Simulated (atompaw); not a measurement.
**Ga: generating and testing a PAW (atompaw) potential**

Aim: build the potential from the settings below, then test how well it stands in for the atom: scattering, ghost states and the plane-wave cutoff that it needs.

Program: atompaw 4.2.0.5. Reference atom: LDA (PW92), scalar-relativistic, spherical and spin-unpolarised. All values are calculated.

### Step 1. The design

Typed settings, in words:

* element: gallium (Ga, Z = 31)
* type: PAW
* frozen core: [Ar]
* valence charge: 13
* reference configuration: 3d10 4s1.75 4p1.25
* partial waves: 4s (bound): rc 2.30 bohr; 4s channel at -0.4 Ry: rc 2.30 bohr; 4p (bound): rc 2.30 bohr; 4p channel at 3.15 Ry: rc 2.30 bohr; 3d (bound): rc 1.20 bohr; 3d channel at -0.4 Ry: rc 1.20 bohr
* local potential: bessel scheme, radius 1.80 bohr
* core correction: smooth core density matched at 1.50 bohr
* augmentation charge: sinc compensation charge, radius 2.10 bohr; PAW radius 2.30 bohr; waves and projectors: custom rrkj gramschmidtortho

### Step 2. Generating the potential

Input file Ga.input:

```
Ga 31
LDA-PW scalarrelativistic loggrid 1500 logderivrange -3 5 201
4 4 3 0 0 0
4 0 1.75
4 1 1.25
0 0 0
c
c
c
v
c
c
v
v
2
2.30 2.10 1.80 1.50
y
-0.4
n
y
3.15
n
y
-0.4
n
custom rrkj gramschmidtortho sinc
bessel
2.30
2.30
2.30
2.30
1.20
1.20
PWSCFOUT
UPFDX 0.0125d0 UPFXMIN -7.d0 UPFZMESH 31.d0
END
```

On the command line:

```
$ atompaw < Ga.input > Ga.log
```

The output, the file Ga (summary file):

```text
 Completed calculations for Ga (AE)

 Exchange-correlation type: LDA, Perdew-Wang correlation

 Radial integration grid is logarithmic 
 r0 =   2.7104631E-04 h =   8.4024356E-03   n =      1500 rmax =   8.0000000E+01

 Scalar relativistic calculation

 AEatom converged in  44 iterations
   nz     =  31.00
   delta  =       2.085228785599E-15

 All Electron Orbital energies:         
  n  l      occupancy      energy
  1  0      2.0000000E+00 -7.5050832E+02
  2  0      2.0000000E+00 -9.2648353E+01
  3  0      2.0000000E+00 -1.0873273E+01
  4  0      1.7500000E+00 -6.9575776E-01
  2  1      6.0000000E+00 -8.0752525E+01
  3  1      6.0000000E+00 -7.2882697E+00
  4  1      1.2500000E+00 -2.1591338E-01
  3  2      1.0000000E+01 -1.4624164E+00

 Total energy
   Total                    :    -3882.12481495699512

 ---
 Completed calculations for Ga (SC)

 Exchange-correlation type: LDA, Perdew-Wang correlation

 Radial integration grid is logarithmic 
 r0 =   2.7104631E-04 h =   8.4024356E-03   n =      1500 rmax =   8.0000000E+01

 Scalar relativistic calculation

 SCatom converged in   3 iterations
   nz     =  31.00
   delta  =       7.693419754426E-17

 Valence Electron Orbital energies:         
  n  l      occupancy      energy
   4  0      1.7500000E+00 -6.9575776E-01
   4  1      1.2500000E+00 -2.1591338E-01
   3  2      1.0000000E+01 -1.4624164E+00

 Total energy
   Total                    :    -3882.12481495740712
   Valence                  :     -271.98864046978815

 PAW parameters: 
       lmax =            2
         rc =    2.3073155593767201     
        irc =         1078
   rc_shape =    2.1035924779052819     
    rc_vloc =    1.8082901100062492     
    rc_core =    1.5030519754665737     
   Vloc: truncated form - Vps(r)=A.sin(qr)/r for r<rc
   Projector type: RRKJ pseudization + Gram-Schmidt ortho.
   Sinc^2 compensation charge shape zeroed at   2.1036E+00

 Number of basis functions     6
 No.   n  nodes  l      Energy         Cp coeff         Occ
  1    4    3    0   -0.6957578E+00  0.1000000E+01  0.1750000E+01
  2  999    4    0   -0.4000000E+00  0.1748971E-02  0.0000000E+00
  3    4    2    1   -0.2159134E+00  0.1000000E+01  0.1250000E+01
  4  999    3    1    0.3150000E+01  0.2217585E+00  0.0000000E+00
  5    3    0    2   -0.1462416E+01  0.1000000E+01  0.1000000E+02
  6  999    1    2   -0.4000000E+00  0.2943726E-01  0.0000000E+00

 Eigenvalues of overlap operator (in the basis of projectors):
    1        7.84282315E-02
    2        2.89762685E-01
    3        8.06719239E-01
    4        1.99701433E+00
    5        3.47565896E+00
    6        1.87954151E+01

 Orbital leakage outside PAW augmentation regions
   orb  is_core?  %out_of_sphere
   1 0    T          -0.00
   2 0    T           0.00
   3 0    T           0.00
   4 0    F          43.93
   2 1    T           0.00
   3 1    T           0.02
   4 1    F          73.46
   3 2    F           1.09

 Summary of PAW energies
   Total valence energy     :   -271.98864560024617
   Smooth energy            :     59.46025841848817
   One center               :   -331.44890401873431
   Smooth kinetic           :     63.29638277889111
   Vloc energy              :      4.80393752904361
   Smooth exch-corr         :    -11.22876996080115
   One-center xc            :   -133.94744196039335
```

Run time: 4.4 s. Hardware: 1 thread of AMD EPYC 9R45, shared host.

All-electron and pseudo partial waves u(r) = r·R(r), from the program's wave files:

| r (bohr) | 3d AE | 3d PS |
| --- | --- | --- |
| 0.088 | 0.1090 | 0.0042 |
| 0.177 | 0.4219 | 0.0328 |
| 0.265 | 0.7337 | 0.1014 |
| 0.354 | 0.9524 | 0.2153 |
| 0.442 | 1.0643 | 0.3612 |
| 0.531 | 1.0956 | 0.5205 |
| 0.619 | 1.0736 | 0.6636 |
| 0.708 | 1.0204 | 0.7704 |
| 0.796 | 0.9523 | 0.8249 |
| 0.885 | 0.8771 | 0.8277 |
| 0.973 | 0.8021 | 0.7896 |
| 1.062 | 0.7286 | 0.7276 |
| 1.150 | 0.6601 | 0.6602 |
| 1.238 | 0.5964 | 0.5964 |
| 1.327 | 0.5372 | 0.5372 |
| 1.415 | 0.4838 | 0.4838 |
| 1.504 | 0.4348 | 0.4348 |
| 1.592 | 0.3909 | 0.3909 |
| 1.681 | 0.3509 | 0.3509 |
| 1.769 | 0.3152 | 0.3152 |
| 1.858 | 0.2828 | 0.2828 |
| 1.946 | 0.2539 | 0.2539 |
| 2.035 | 0.2277 | 0.2277 |
| 2.123 | 0.2044 | 0.2044 |
| 2.212 | 0.1834 | 0.1834 |
| 2.300 | 0.1646 | 0.1646 |

### Step 3. Scattering by logarithmic derivatives

Taken from the files of the generation run. The phase is arctan(r·u′/u) with u = r·R, unwrapped, with energies in Ry. A pole is an energy at which the radial function vanishes at the test radius. The pseudo phase is shifted by a multiple of π to meet the all-electron one at the reference energy. Levels narrower than the energy grid can be missing from the poles. The last column is the largest difference on the grid between −1 and +1 Ry.

| channel | radius (bohr) | reference (Ry) | poles AE | poles PS | window around the reference with phases within 0.05 rad (Ry) | largest difference near zero (rad) |
| --- | --- | --- | --- | --- | --- | --- |
| s | 2.31 | -0.70 | 1.13 | 1.13 | below 3.6 | 0.000 |
| p | 2.31 | -0.22 | 2.39 | 2.39 | the whole range | 0.000 |
| d | 2.31 | -1.46 | -1.39, 4.63 | -1.39, 4.72 | the whole range | 0.001 |

Phases (rad) along the scan:

| E (Ry) | d AE | d PS | p AE | p PS |
| --- | --- | --- | --- | --- |
| -3.00 | 1.322 | 1.322 | 1.285 | 1.284 |
| -2.52 | 1.294 | 1.294 | 1.251 | 1.250 |
| -2.04 | 1.242 | 1.242 | 1.202 | 1.201 |
| -1.56 | 0.628 | 0.627 | 1.126 | 1.126 |
| -1.08 | -1.804 | -1.804 | 0.993 | 0.992 |
| -0.60 | -1.893 | -1.893 | 0.707 | 0.707 |
| -0.12 | -1.974 | -1.974 | 0.000 | 0.000 |
| 0.36 | -2.091 | -2.090 | -0.853 | -0.854 |
| 0.84 | -2.303 | -2.303 | -1.233 | -1.233 |
| 1.32 | -2.773 | -2.770 | -1.401 | -1.401 |
| 1.80 | -3.596 | -3.588 | -1.495 | -1.495 |
| 2.28 | -4.157 | -4.150 | -1.558 | -1.558 |
| 2.76 | -4.407 | -4.401 | -1.607 | -1.607 |
| 3.24 | -4.536 | -4.530 | -1.650 | -1.650 |
| 3.72 | -4.616 | -4.610 | -1.692 | -1.692 |
| 4.20 | -4.672 | -4.666 | -1.737 | -1.738 |
| 4.68 | -4.717 | -4.709 | -1.793 | -1.796 |

### Step 4. Cutoff and ghost test in a Bessel basis

A separate test, outside the generator: the pseudo-atom's Hamiltonian at the reference potential is diagonalised in spherical Bessel functions j_l(qr) that vanish at 20 bohr, with q² up to the cutoff.

All-electron valence levels (Ry): 4s -0.6958, 4p -0.2159, 3d -1.4624. The lowest levels of each channel (Ry) by cutoff; the last column sums, over occupied levels, occupation times the distance from the level at 400 Ry. A positive value at high cutoff is not a bound level.

| cutoff (Ry) | s #1 | p #1 | d #1 | f #1 | Σ f·Δε (mRy) |
| --- | --- | --- | --- | --- | --- |
| 8 | -0.6957 | -0.2151 | 0.0474 | 0.1045 | 15100.1 |
| 21 | -0.6958 | -0.2159 | -0.0602 | 0.1045 | 14022.1 |
| 40 | -0.6958 | -0.2159 | -1.2157 | 0.1045 | 2467.8 |
| 70 | -0.6958 | -0.2159 | -1.4603 | 0.1045 | 21.8 |
| 100 | -0.6958 | -0.2159 | -1.4616 | 0.1045 | 8.4 |
| 110 | -0.6958 | -0.2159 | -1.4620 | 0.1045 | 4.4 |
| 160 | -0.6958 | -0.2159 | -1.4624 | 0.1045 | 0.9 |
| 200 | -0.6958 | -0.2159 | -1.4624 | 0.1045 | 0.2 |
| 400 | -0.6958 | -0.2159 | -1.4624 | 0.1045 | 0.0 |

The sum stays within 10 mRy from 100 Ry and within 1 mRy from 160 Ry. The sum leaves out empty levels, which can need more. Ghost test: no level below the all-electron spectrum of its channel (s, p, d, f tested).

### Step 5. Outcome

| quantity | value |
| --- | --- |
| cutoffs for 10 and 1 mRy, occupied levels | 100 Ry and 160 Ry |
| bound ghosts | none found |
| largest phase difference near zero energy, channels read | 0.001 rad |
| lowest eigenvalue of the overlap (Bessel basis) | 0.411 (s) |
| share of valence orbitals outside the PAW sphere | 4s 44 %, 4p 73 %, 3d 1 % |
| UPF file | written |

What this shows: It counts as hard, with 100 Ry needed at the looser tolerance. The slowest occupied level is 3d: taken alone it needs 100 Ry to come within 1 mRy, against 8 Ry for 4p. It is free of bound ghosts as far as tested. Near zero energy the phases of the channels with partial waves agree within 0.001 rad. All of this concerns the isolated atom, not yet a solid.
